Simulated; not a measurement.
Consider vertical energies of changing the electron count of CH₆BNOSe, SMILES NB([SeH])CO (the Python package of the program (0.2.0)).

`ip_ch6bnose.py`:
```python
import dft


def total_energy(molecule, charge=0, unpaired=0):
    calc = (
        molecule.calculation()
        .basis(gaussian="cc-pVDZ")
        .functional("cam_b3lyp")
    )
    if charge:
        calc = calc.charge(charge)
    if unpaired:
        calc = calc.spin("collinear", total=unpaired)
    report = calc.run(threads=1).report
    if report["published_state_doubts"]:
        print("  doubts:", report["published_state_doubts"])
    return report["free_energy_ev"]


def main() -> None:
    geometry_ang = [
        ("N", [-0.1139, 0.668, 1.5046]),
        ("B", [0.4066, -0.2032, 0.4155]),
        ("Se", [2.0621, -1.2312, 0.7796]),
        ("C", [-0.2161, -0.3321, -1.0161]),
        ("O", [-1.4289, 0.4601, -1.1155]),
        ("H", [-0.2208, 1.6905, 1.0879]),
        ("H", [-1.1109, 0.3967, 1.6926]),
        ("H", [2.9802, -0.0527, 0.2478]),
        ("H", [-0.5441, -1.393, -1.1538]),
        ("H", [0.4358, -0.0221, -1.7669]),
        ("H", [-2.1846, -0.0381, -0.6551]),
    ]
    system = dft.Crystal.molecule()
    for symbol, xyz in geometry_ang:
        system = system.atom(symbol, xyz)

    parent = total_energy(system, 0, 0)
    cation = total_energy(system, 1, 1)
    print(f"E(N)   = {parent:.5f} eV")
    print(f"E(N-1) = {cation:.5f} eV  (1 unpaired)")
    print(f"vertical ionisation energy {cation - parent:.3f} eV")


if __name__ == "__main__":
    main()
```

What does it cost to change the electron count at this fixed geometry?

At this unrelaxed geometry removing an electron costs 8.64 eV.

The output:

```console
$ python ip_ch6bnose.py
E(N)   = -70697.63549 eV
E(N-1) = -70688.99724 eV  (1 unpaired)
vertical ionisation energy 8.638 eV
```

Caveats:
- Total energies depend on the basis set; only differences at equal settings carry meaning.
- The geometry is a force-field or estimated start, not a minimum of this method, and the basis set is short of its limit. All parts are taken at fixed geometry, without zero-point energy. At an unrelaxed start these energies can be a whole eV from those at the minimum, and a small affinity can change sign.
- The whole script took 17 s on 1 thread of Intel(R) Xeon(R) 6975P-C (Granite Rapids) (shared host), peak memory 0.5 GiB.
